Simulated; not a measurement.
# ZrSn3O8: the cell at several levels of theory, part 2 of 3

The system is ZrSn3O8 built on the cubic fluorite host prototype, a generated structure that needn't be the ground state.

Plane waves. The steps go on from the part before.

## 3. r2SCAN: cell and atoms

It starts from the cell of step 2.

input.yaml reads:

```yaml
crystal:
  lattice:
    - [3.6911050156, -5.1405222839, 0.0]
    - [3.6911050156, 5.1405222839, 0.0]
    - [0.0, 0.0, 3.5801615461]
  atoms:
    - { symbol: Sn, position: [0.0, 0.0, 0.0] }
    - { symbol: O, position: [0.3748717276, 0.6251282724, 0.5] }
    - { symbol: O, position: [0.1257632662, 0.8742367338, 0.5] }
    - { symbol: Sn, position: [0.5, 0.0, 0.5] }
    - { symbol: O, position: [0.8743684354, 0.6253733019, 0.0] }
    - { symbol: O, position: [0.6253733019, 0.8743684354, 0.0] }
    - { symbol: Sn, position: [0.0, 0.5, 0.5] }
    - { symbol: O, position: [0.3746266981, 0.1256315646, 0.0] }
    - { symbol: O, position: [0.1256315646, 0.3746266981, 0.0] }
    - { symbol: Zr, position: [0.5, 0.5, 0.0] }
    - { symbol: O, position: [0.8742367338, 0.1257632662, 0.5] }
    - { symbol: O, position: [0.6251282724, 0.3748717276, 0.5] }
kpoints:
  mp_grid: { grid: [4, 4, 6] }
hamiltonian:
  xc: r2scan
scf:
  occupations: { method: fermi_dirac, width: 0.02 }
relax:
  f_tol: 0.005
  cell: {}
```

What it wrote:

```text
Engine: dft, x86_64-unknown-linux-gnu
Pseudopotentials: kind: paw
Pseudopotential: Sn, paw, valence charge 14, recommended cutoff 500 eV (meta_gga), Sn.paw
Pseudopotential: O, paw, valence charge 6, recommended cutoff 500 eV (meta_gga), O.paw
Pseudopotential: Zr, paw, valence charge 12, recommended cutoff 500 eV (meta_gga), Zr.paw
Functional definition: r2SCAN
  parameter k0 = 0.174
  parameter k1 = 0.065
  parameter a1 = 4.9479
  exchange = r2scan_x(k0 = k0, k1 = k1, a1 = a1)
  correlation = r2scan_c
Crystal: 12 atoms, lattice volume = 135.861 Å³
Basis set: ecut = 500 eV, 3467 PW (Γ), exchange–correlation on 192×192×108 points (64 copies of the dense FFT grid, shifted against one another)
Bands: 63, of which v1, the nominal top of the filled ones, is band 51 counted from 1 (50 counted from 0)
Symmetry: 8 space group operations
Space group: Cmmm (ITA 65), of the structure as read, at distance tolerance 5.1e-5 Å
k-points: 28 of 96
Non-local potential: Sn, projectors of the file, l = 0: 2, l = 1: 2, l = 2: 2, l = 3: 2
Non-local potential: O, projectors of the file, l = 0: 2, l = 1: 2, l = 2: 1
Non-local potential: Zr, projectors of the file, l = 0: 3, l = 1: 2, l = 2: 2, l = 3: 2
PAW form: soft (Blöchl's): semilocal exchange-correlation on the pseudo side does not see the compensation charge
PAW frozen core: Sn, regenerated for the run's functional (the file was generated under x = pbe(κ = 0.804, μ = 0.2195149727645171), c = pbe(β = 0.06672455060314922))
PAW frozen core: O, regenerated for the run's functional (the file was generated under x = pbe(κ = 0.804, μ = 0.2195149727645171), c = pbe(β = 0.06672455060314922))
PAW frozen core: Zr, regenerated for the run's functional (the file was generated under x = pbe(κ = 0.804, μ = 0.2195149727645171), c = pbe(β = 0.06672455060314922))
PAW one-centre angular grid: Sn, 590 points (default); XC on 249 of its mesh's 2787 points in the sphere
PAW one-centre angular grid: O, 302 points (default); XC on 160 Gauss nodes
PAW one-centre angular grid: Zr, 590 points (default); XC on 160 Gauss nodes
Initial density: superposition of atomic densities (neutral atoms: chi_scale 0, normalization atom), corrected by the library's trained network
Initial wavefunctions: pseudopotential atomic-orbital guess
Functional: x = r2scan, c = r2scan; τ floored in thin density (d = 2e-4 eV/Å³)
SCF iter   1: F=—  HF=-26863.624558 eV  |F-HF|=—  |Δ(HF+E_count)|=         —  Δρ=1.63e-2  dr2=4.07e-1  dr2_τ=5.70e-1  ethr=1.77e-3  ⟨swp⟩=5.6  Hψ=6551  notcnv=0  defer=2
preconditioner: auto → Resta (q_TF=auto, 2.601 Å⁻¹)  ε∞=3.8  [insulator: Δε(μ)=1.423 eV  Ē_g=18.938 eV  σ=0.020 eV  W_gap=1.00  n_scr=36 (ndim 8)  ℏωp=31.9 eV  f_vac=0.036  D(μ)=0.00/eV (n_scr^D=0)  ε∞_Penn≈3.8]
SCF iter   2: F=—  HF=-26863.835120 eV  |F-HF|=—  |Δ(HF+E_count)|=   2.11e-1  Δρ=7.59e-3  dr2=4.44e-2  dr2_τ=9.57e-3  ethr=3.99e-4  ⟨swp⟩=2.0  Hψ=3000  notcnv=0  defer=196
SCF iter   3: F=—  HF=-26863.832534 eV  |F-HF|=—  |Δ(HF+E_count)|=   2.59e-3  Δρ=3.01e-3  dr2=6.76e-3  dr2_τ=5.57e-4  ethr=4.35e-5  ⟨swp⟩=2.1  Hψ=3107  notcnv=0  defer=84
automatic band count: iteration 3 solves 59 bands in place of 63: the levels show a gap, and the empty bands left out lie too high to hold charge; the band table lists the bands solved (type scf.n_extra_bands for more)
SCF iter   4: F=—  HF=-26863.832331 eV  |F-HF|=—  |Δ(HF+E_count)|=   2.04e-4  Δρ=7.64e-4  dr2=6.25e-4  dr2_τ=1.16e-4  ethr=6.63e-6  ⟨swp⟩=2.0  Hψ=2207  notcnv=0  defer=84
SCF iter   5: F=—  HF=-26863.832452 eV  |F-HF|=—  |Δ(HF+E_count)|=   1.21e-4  Δρ=2.58e-4  dr2=6.53e-5  dr2_τ=1.38e-5  ethr=6.13e-7  ⟨swp⟩=2.0  Hψ=2428  notcnv=0  defer=84
SCF iter   6: F=—  HF=-26863.832311 eV  |F-HF|=—  |Δ(HF+E_count)|=   1.40e-4  Δρ=7.24e-5  dr2=4.58e-6  dr2_τ=6.21e-7  ethr=6.40e-8  ⟨swp⟩=2.0  Hψ=2226  notcnv=0  defer=84
SCF iter   7: F=—  HF=-26863.832314 eV  |F-HF|=—  |Δ(HF+E_count)|=   2.79e-6  Δρ=4.43e-5  dr2=2.30e-6  dr2_τ=3.05e-7  ethr=4.49e-9  ⟨swp⟩=2.0  Hψ=2995  notcnv=0  defer=84
SCF iter   8: F=-26863.832314 eV  HF=-26863.832313 eV  |F-HF|=1.82e-8  |Δ(HF+E_count)|=   3.80e-7  Δρ=6.03e-6  dr2=4.76e-8  dr2_τ=3.09e-9  ethr=9.80e-11  ⟨swp⟩=4.0  Hψ=7452  notcnv=0
SCF 1 converged in 8 iterations: F = -26863.832314 eV  dr2 = 4.76e-8
relax step   1: F+E_penalty+E_count = -26863.83231350 eV  Δ(F+E_penalty+E_count) = +0.000e0 eV  max|allowed force component| = 1.814e-1 eV/Å  Δτ_max = 0.0000 Å  P = -7.814 GPa  Ω = 135.861 Å³  (8 SCF iters, dr2 threshold 1.00e-7 eV, accepted)
Crystal: 12 atoms, lattice volume = 130.203 Å³
Basis set: ecut = 500 eV, 3323 PW (Γ), exchange–correlation on 192×192×108 points (64 copies of the dense FFT grid, shifted against one another)
Initial density: handed on by an earlier stage of this run
Initial wavefunctions: those handed on with the density
iter 1 solved again at ethr=5.67e-5 eV; its pass at ethr=3.10e-3 eV (dr2=5.78e-2 eV) is discarded
SCF iter   1: F=—  HF=-26863.853087 eV  |F-HF|=—  |Δ(HF+E_count)|=         —  Δρ=7.07e-3  dr2=5.59e-2  dr2_τ=1.66e-1  ethr=5.67e-5  ⟨swp⟩=3.0  Hψ=8270  notcnv=0
automatic band count: iteration 1 solves 59 bands in place of 63: the levels show a gap, and the empty bands left out lie too high to hold charge; the band table lists the bands solved (type scf.n_extra_bands for more)
preconditioner: auto → Resta (q_TF=auto, 2.620 Å⁻¹)  ε∞=4.3  [insulator: Δε(μ)=1.647 eV  Ē_g=18.040 eV  σ=0.020 eV  W_gap=1.00  n_scr=36 (ndim 8)  ℏωp=32.5 eV  f_vac=0.029  D(μ)=0.00/eV (n_scr^D=0)  ε∞_Penn≈4.3]
SCF iter   2: F=—  HF=-26863.966378 eV  |F-HF|=—  |Δ(HF+E_count)|=   1.13e-1  Δρ=3.02e-3  dr2=1.29e-2  dr2_τ=6.29e-4  ethr=5.48e-5  ⟨swp⟩=3.0  Hψ=3161  notcnv=0
SCF iter   3: F=—  HF=-26863.965078 eV  |F-HF|=—  |Δ(HF+E_count)|=   1.30e-3  Δρ=9.95e-4  dr2=9.84e-4  dr2_τ=1.14e-4  ethr=1.27e-5  ⟨swp⟩=2.4  Hψ=2580  notcnv=0
SCF iter   4: F=—  HF=-26863.965112 eV  |F-HF|=—  |Δ(HF+E_count)|=   3.39e-5  Δρ=6.14e-4  dr2=4.89e-4  dr2_τ=5.07e-5  ethr=9.65e-7  ⟨swp⟩=2.0  Hψ=2591  notcnv=0
SCF iter   5: F=—  HF=-26863.965022 eV  |F-HF|=—  |Δ(HF+E_count)|=   8.98e-5  Δρ=1.91e-4  dr2=5.06e-5  dr2_τ=5.88e-6  ethr=4.79e-7  ⟨swp⟩=2.0  Hψ=2525  notcnv=0
SCF iter   6: F=—  HF=-26863.965022 eV  |F-HF|=—  |Δ(HF+E_count)|=   3.21e-7  Δρ=1.07e-4  dr2=1.32e-5  dr2_τ=1.26e-6  ethr=4.96e-8  ⟨swp⟩=2.0  Hψ=2508  notcnv=0
SCF iter   7: F=-26863.965020 eV  HF=-26863.965020 eV  |F-HF|=1.93e-8  |Δ(HF+E_count)|=   2.01e-6  Δρ=2.82e-5  dr2=8.31e-7  dr2_τ=4.98e-8  ethr=1.18e-9  ⟨swp⟩=4.0  Hψ=6737  notcnv=0
SCF 2 converged in 7 iterations: F = -26863.965020 eV  dr2 = 8.31e-7
relax step   2: F+E_penalty+E_count = -26863.96502017 eV  Δ(F+E_penalty+E_count) = -1.327e-1 eV  max|allowed force component| = 4.016e-2 eV/Å  Δτ_max = 0.0149 Å  P = +1.261 GPa  Ω = 130.203 Å³  energy of the carried Pulay correction = +3.458e-3 eV  (7 SCF iters, dr2 threshold 1.20e-6 eV, accepted)
Crystal: 12 atoms, lattice volume = 130.943 Å³
Basis set: ecut = 500 eV, 3339 PW (Γ), exchange–correlation on 192×192×108 points (64 copies of the dense FFT grid, shifted against one another)
iter 1 solved again at ethr=1.29e-6 eV; its pass at ethr=3.10e-3 eV (dr2=1.32e-3 eV) is discarded
SCF iter   1: F=—  HF=-26863.964957 eV  |F-HF|=—  |Δ(HF+E_count)|=         —  Δρ=1.00e-3  dr2=1.37e-3  dr2_τ=3.75e-3  ethr=1.29e-6  ⟨swp⟩=2.0  Hψ=8141  notcnv=0
automatic band count: iteration 1 solves 59 bands in place of 63: the levels show a gap, and the empty bands left out lie too high to hold charge; the band table lists the bands solved (type scf.n_extra_bands for more)
preconditioner: auto → Resta (q_TF=auto, 2.617 Å⁻¹)  ε∞=4.3  [insulator: Δε(μ)=1.565 eV  Ē_g=17.972 eV  σ=0.020 eV  W_gap=1.00  n_scr=36 (ndim 8)  ℏωp=32.5 eV  f_vac=0.037  D(μ)=0.00/eV (n_scr^D=0)  ε∞_Penn≈4.3]
SCF iter   2: F=—  HF=-26863.967515 eV  |F-HF|=—  |Δ(HF+E_count)|=   2.56e-3  Δρ=4.38e-4  dr2=3.05e-4  dr2_τ=1.65e-5  ethr=1.29e-6  ⟨swp⟩=2.0  Hψ=2748  notcnv=0
SCF iter   3: F=—  HF=-26863.967612 eV  |F-HF|=—  |Δ(HF+E_count)|=   9.61e-5  Δρ=1.87e-4  dr2=4.10e-5  dr2_τ=6.95e-6  ethr=2.99e-7  ⟨swp⟩=2.0  Hψ=2469  notcnv=0
SCF iter   4: F=—  HF=-26863.967609 eV  |F-HF|=—  |Δ(HF+E_count)|=   2.67e-6  Δρ=7.95e-5  dr2=7.68e-6  dr2_τ=1.12e-6  ethr=4.02e-8  ⟨swp⟩=2.0  Hψ=2487  notcnv=0
SCF iter   5: F=-26863.967609 eV  HF=-26863.967609 eV  |F-HF|=1.37e-8  |Δ(HF+E_count)|=   1.26e-7  Δρ=2.51e-5  dr2=1.07e-6  dr2_τ=5.46e-8  ethr=1.18e-9  ⟨swp⟩=3.6  Hψ=6930  notcnv=0
SCF 3 converged in 5 iterations: F = -26863.967609 eV  dr2 = 1.07e-6
relax step   3: F+E_penalty+E_count = -26863.96760877 eV  Δ(F+E_penalty+E_count) = -2.589e-3 eV  max|allowed force component| = 2.295e-2 eV/Å  Δτ_max = 0.0036 Å  P = -0.075 GPa  Ω = 130.943 Å³  energy of the carried Pulay correction = +2.997e-3 eV  (5 SCF iters, dr2 threshold 1.20e-6 eV, accepted)
[... 9 lines left out ...]
relax step   4: F+E_penalty+E_count = -26863.96777496 eV  Δ(F+E_penalty+E_count) = -1.662e-4 eV  max|allowed force component| = 8.355e-3 eV/Å  Δτ_max = 0.0008 Å  P = -0.027 GPa  Ω = 130.910 Å³  energy of the carried Pulay correction = +3.018e-3 eV  (4 SCF iters, dr2 threshold 1.80e-7 eV, accepted)
[... 10 lines left out ...]
relax step   5: F+E_penalty+E_count = -26863.96808745 eV  Δ(F+E_penalty+E_count) = -3.125e-4 eV  max|allowed force component| = 6.265e-3 eV/Å  Δτ_max = 0.0004 Å  P = +0.008 GPa  Ω = 130.877 Å³  energy of the carried Pulay correction = +3.038e-3 eV  (5 SCF iters, dr2 threshold 9.89e-8 eV, accepted)
[... 10 lines left out ...]
relax step   6: F+E_penalty+E_count = -26863.96809668 eV  Δ(F+E_penalty+E_count) = -9.233e-6 eV  max|allowed force component| = 2.483e-3 eV/Å  Δτ_max = 0.0006 Å  P = -0.001 GPa  Ω = 130.880 Å³  energy of the carried Pulay correction = +3.037e-3 eV  (6 SCF iters, dr2 threshold 2.45e-9 eV, accepted)
Initial wavefunctions: pseudopotential atomic-orbital guess (no wavefunctions were taken with the density)
iter 1 solved again at ethr=3.77e-8 eV; its pass at ethr=3.10e-3 eV (dr2=3.85e-5 eV) is discarded
SCF iter   1: F=—  HF=-26863.964532 eV  |F-HF|=—  |Δ(HF+E_count)|=         —  Δρ=1.32e-4  dr2=2.16e-6  dr2_τ=1.12e-5  ethr=3.77e-8  ⟨swp⟩=4.0  Hψ=11984  notcnv=0
preconditioner: auto → Resta (q_TF=auto, 2.617 Å⁻¹)  ε∞=3.9  [insulator: Δε(μ)=1.573 eV  Ē_g=19.110 eV  σ=0.020 eV  W_gap=1.00  n_scr=36 (ndim 8)  ℏωp=32.5 eV  f_vac=0.036  D(μ)=0.00/eV (n_scr^D=0)  ε∞_Penn≈3.9]
SCF iter   2: F=—  HF=-26863.964777 eV  |F-HF|=—  |Δ(HF+E_count)|=   2.45e-4  Δρ=6.88e-5  dr2=6.12e-7  dr2_τ=7.52e-7  ethr=2.12e-9  ⟨swp⟩=2.4  Hψ=2789  notcnv=0
SCF iter   3: F=—  HF=-26863.964779 eV  |F-HF|=—  |Δ(HF+E_count)|=   1.15e-6  Δρ=8.91e-6  dr2=6.64e-8  dr2_τ=1.71e-8  ethr=6.00e-10  ⟨swp⟩=2.0  Hψ=3170  notcnv=0
SCF iter   4: F=—  HF=-26863.964778 eV  |F-HF|=—  |Δ(HF+E_count)|=   1.23e-8  Δρ=1.51e-6  dr2=1.88e-9  dr2_τ=3.66e-10  ethr=6.51e-11  ⟨swp⟩=2.0  Hψ=2555  notcnv=0
SCF iter   5: F=—  HF=-26863.964778 eV  |F-HF|=—  |Δ(HF+E_count)|=  5.17e-10  Δρ=5.15e-7  dr2=1.89e-10  dr2_τ=4.34e-11  ethr=1.85e-12  ⟨swp⟩=2.2  Hψ=3127  notcnv=0
SCF iter   6: F=-26863.964778 eV  HF=-26863.964778 eV  |F-HF|=2.91e-11  |Δ(HF+E_count)|=  1.24e-10  Δρ=1.87e-7  dr2=3.76e-11  dr2_τ=7.24e-12  ethr=1.00e-12  ⟨swp⟩=5.1  Hψ=6718  notcnv=0
SCF 7 converged in 6 iterations: F = -26863.964778 eV  dr2 = 3.76e-11
relax step   7: F+E_penalty+E_count = -26863.96477850 eV  Δ(F+E_penalty+E_count) = +3.318e-3 eV  max|allowed force component| = 2.509e-3 eV/Å  Δτ_max = 0.0000 Å  P = +0.016 GPa  Ω = 130.880 Å³  stress off target by 2.13e-2 GPa  SCF on the basis re-selected at this cell (its energy is not comparable with the rows above)  (6 SCF iters)
basis re-selected at this cell: Δ(F+E_penalty+E_count) = +3.318e-3 eV, ΔP = +0.017 GPa vs the last step (what re-selecting the basis moved, of the pressure what is left beyond the Pulay correction that the steps carried, after the strain that the cell walked since its last selection, with what the two solves' SCF thresholds leave and, on support functions, any second-order correction that the steps lacked; it is no measure of the basis error at this ecutwfc). This SCF's stress stands 2.13e-2 GPa from its target on what of the cell is left free (relax.cell.stress_tol is 5.00e-2 GPa) and its largest allowed force component is 2.51e-3 eV/Å (relax.f_tol is 5.00e-3 eV/Å): within both
SCF converged after 6 iterations
Free energy (F): -26863.964778 eV
Harris-Foulkes:  -26863.964778 eV  (|F-HF|=2.91e-11)
Internal energy: -26863.964778 eV  (E = F + TS)
E sigma→0 (E₀):  -26863.964778 eV
Fermi energy:    12.304332 eV
--- Per-component energies (eV) ---
  E_band       = -164.658352
  E_kinetic    = 2322.995359
  E_local      = -4730.974737  (includes V_loc(G=0)·N_el)
  E_nonlocal   = 366.137081
  E_hartree    = 2341.390869
  E_xc         = -1861.202445
  E_vxc        = -1362.278835  (∫ρ·V_xc dr)
  E_paw        = -16767.486270  (= ΣΔE_a)
  E_vpaw       = -1527.328689  (= ΣTr[D̂ρ^β])
  E_aug_tail   = 0.008372  (compensation charges beyond the density's cutoff)
  E_vtau       = 84.001304  (kinetic-family band-sum trace: ∫τ·v_τ [+ j·A + Jᵃ·Aᵃ] dr)
  E_ewald      = -8536.618699
  E_core_change = 1.785691  (= ΣΔE_core)
  E_smearing   = -0.000000  (= −TS)
  E_closure    = -0.000000  (closes the sum)
  Σ components = -26863.964778   (vs F -26863.964778, Δ=0.00e0)
--- Forces (eV/Å), atoms counted from 1 ---
  atom   1  Sn    -0.00000000     0.00000000     0.00000000
  atom   2  O      0.00000000     0.00037402     0.00000000
  atom   3  O      0.00000000     0.00250863     0.00000000
  atom   4  Sn     0.00000000     0.00000000     0.00000000
  atom   5  O     -0.00168442    -0.00102162     0.00000000
  atom   6  O     -0.00168442     0.00102162     0.00000000
  atom   7  Sn     0.00000000    -0.00000000     0.00000000
  atom   8  O      0.00168442    -0.00102162     0.00000000
  atom   9  O      0.00168442     0.00102162     0.00000000
  atom  10  Zr    -0.00000000     0.00000000     0.00000000
  atom  11  O      0.00000000    -0.00250863     0.00000000
  atom  12  O      0.00000000    -0.00037402     0.00000000
  max |Σ_I F_I| component: 6.51e-19 eV/Å
--- Stress (GPa, compression-positive) ---
        0.019784       0.000000       0.000000
        0.000000       0.008118       0.000000
        0.000000       0.000000       0.021262
  P = ⅓ Tr σ = 0.0164 GPa (0.164 kbar)
--- Band table (eV; the first three rows and the last of 28) ---
  k-point 0: bands = ["-38.1492", "-15.6424", "-15.5814", "-15.3685", "-10.2892", "-10.0951", "-10.0845", "-9.6537", "-9.6526", "-9.6304", "-9.6293", "-9.5965", "-9.5943", "-9.5714", "-9.5245", "-9.5088", "-9.4808", "-9.4801", "-9.4553", "-8.8372", "-7.2194", "-6.5798", "-6.5283", "-6.5265", "-6.2160", "-5.2787", "-5.2741", "3.5184", "5.6641", "6.2032", "6.3267", "7.1947", "7.3479", "7.5027", "7.5871", "7.6234", "7.8242", "8.0676", "8.5494", "8.6748", "8.8854", "8.9179", "8.9797", "9.0788", "9.1729", "10.4017", "10.4450", "10.5007", "11.0999", "11.1256", "11.4007", "13.0890", "14.8997", "16.2414", "16.9994", "17.3558", "19.2877", "19.4213", "19.4361", "19.7456", "20.0987", "20.1497", "20.3705"]
  k-point 1: bands = ["-38.1443", "-15.6078", "-15.5760", "-15.4982", "-10.2164", "-10.0353", "-10.0160", "-9.7550", "-9.7433", "-9.6777", "-9.6367", "-9.6110", "-9.5877", "-9.5832", "-9.5469", "-9.5319", "-9.5167", "-9.4789", "-9.4739", "-8.6428", "-6.9043", "-6.5666", "-6.5397", "-6.3588", "-6.0755", "-5.5259", "-5.2764", "3.5898", "4.8919", "6.1073", "6.4118", "6.6842", "6.7351", "6.9900", "7.5387", "7.5537", "7.7157", "8.1966", "8.2985", "8.4932", "8.5718", "9.5489", "9.6700", "9.9305", "9.9863", "10.0527", "10.1958", "10.3596", "10.8195", "10.8561", "11.3660", "14.0338", "15.3251", "16.1201", "16.9111", "17.4879", "18.8364", "19.1823", "19.2689", "20.0072", "20.1307", "20.1970", "20.7399"]
  k-point 2: bands = ["-38.1346", "-15.7415", "-15.5651", "-15.5367", "-10.0592", "-9.9494", "-9.9474", "-9.9378", "-9.9159", "-9.8563", "-9.6183", "-9.6142", "-9.5739", "-9.5603", "-9.5543", "-9.5461", "-9.5353", "-9.4987", "-9.4680", "-8.0614", "-6.7445", "-6.5670", "-6.2286", "-6.2212", "-5.9386", "-5.7857", "-5.2956", "3.7983", "3.8015", "5.4392", "5.5186", "6.0917", "6.4452", "6.9957", "7.4576", "7.6953", "7.6954", "8.2778", "8.3583", "8.5112", "8.6082", "8.8629", "9.5456", "9.6365", "10.1746", "10.5959", "10.6856", "10.8681", "10.9170", "11.0726", "11.2592", "15.4967", "15.8819", "15.9075", "16.7324", "17.4478", "18.1395", "18.6352", "18.9412", "20.1968", "20.7489", "21.3135", "21.7805"]
  k-point 27: bands = ["-38.1297", "-15.8508", "-15.5591", "-15.4998", "-10.3090", "-10.2249", "-10.1938", "-9.9334", "-9.6337", "-9.6020", "-9.5969", "-9.5787", "-9.5603", "-9.5399", "-9.5263", "-9.4945", "-9.4831", "-9.4723", "-9.4326", "-7.2479", "-7.0064", "-6.8093", "-6.6295", "-6.2178", "-6.0563", "-5.3022", "-5.2536", "2.9662", "3.9746", "5.5554", "5.8779", "6.2509", "6.3251", "6.6092", "7.6688", "7.6827", "7.8263", "8.0338", "8.2992", "8.3900", "8.7767", "8.8823", "8.9807", "9.0749", "9.1600", "10.8082", "10.9958", "11.1122", "11.3071", "11.3944", "11.4064", "13.8164", "15.5062", "17.0532", "17.1851", "18.1963", "18.7685", "18.9619", "19.3200", "19.9527", "20.2221", "20.3213", "20.7415"]
--- Relaxed structure (6 steps of the walk, 6 accepted, 1 SCFs on fresh bases) ---
  F+E_penalty+E_count = -26863.96477850 eV   max|allowed force component| = 2.509e-3 eV/Å   (the final SCF, on the basis selected at the relaxed cell)
  cell:  # Å, volume = 130.8797 Å³
    - [3.6304675667338207, -5.077208046394352, 0.0]
    - [3.6304675667338207, 5.077208046394352, 0.0]
    - [0.0, 0.0, 3.550216663959643]
  atoms:
    - { symbol: Sn, position: [1.971348114271599e-20, 5.3108014712684835e-20, 0.0] }
    - { symbol: O, position: [0.3735788634577154, 0.6264211365422846, 0.4999999999999999] }
    - { symbol: O, position: [0.12531207480222267, 0.8746879251977773, 0.4999999999999999] }
    - { symbol: Sn, position: [0.5, 2.7755575615628914e-17, 0.4999999999999999] }
    - { symbol: O, position: [0.8763428490429046, 0.626296301170153, 0.0] }
    - { symbol: O, position: [0.626296301170153, 0.8763428490429046, 0.0] }
    - { symbol: Sn, position: [2.7755575615628914e-17, 0.5, 0.4999999999999999] }
    - { symbol: O, position: [0.373703698829847, 0.12365715095709529, 0.0] }
    - { symbol: O, position: [0.12365715095709529, 0.373703698829847, 0.0] }
    - { symbol: Zr, position: [0.5, 0.5, 0.0] }
    - { symbol: O, position: [0.8746879251977773, 0.12531207480222267, 0.4999999999999999] }
    - { symbol: O, position: [0.6264211365422846, 0.3735788634577154, 0.4999999999999999] }
```

Run time: 11 s. Hardware: 1 × NVIDIA H100 80GB HBM3 with 2 threads of AMD EPYC 7R13 (Zen 3), shared host; peak host memory 1.2 GiB.

Ionic steps:

| step | energy change (meV/atom) | largest force (eV/Å) | pressure (GPa) | volume (Å³/atom) |
| --- | --- | --- | --- | --- |
| 1 | 0.0 | 0.1814 | -7.81 | 11.322 |
| 2 | -11.1 | 0.0402 | 1.26 | 10.850 |
| 3 | -11.3 | 0.0230 | -0.07 | 10.912 |
| 4 | -11.3 | 0.0084 | -0.03 | 10.909 |
| 5 | -11.3 | 0.0063 | 0.01 | 10.906 |
| 6 | -11.3 | 0.0025 | 0.00 | 10.907 |
| 7 | -11.0 | 0.0025 | 0.02 | 10.907 |

Step 7 solves the same cell on a plane-wave basis chosen anew, so the energy can jump there without a move.

The table lists every geometry solved, with passes on a fresh basis, whose energies don't compare exactly with the rows above.

```
                       before   after   change
                a (Å)   7.382   7.261  -1.64 %
                b (Å)  10.281  10.154  -1.23 %
                c (Å)   3.580   3.550  -0.84 %
     volume (Å³/atom)  11.322  10.907  -3.67 %
shortest distance (Å)   2.204   2.182  -1.01 %
          space group    Cmmm    Cmmm     same
```

(Part 2 of 3 ends here.)
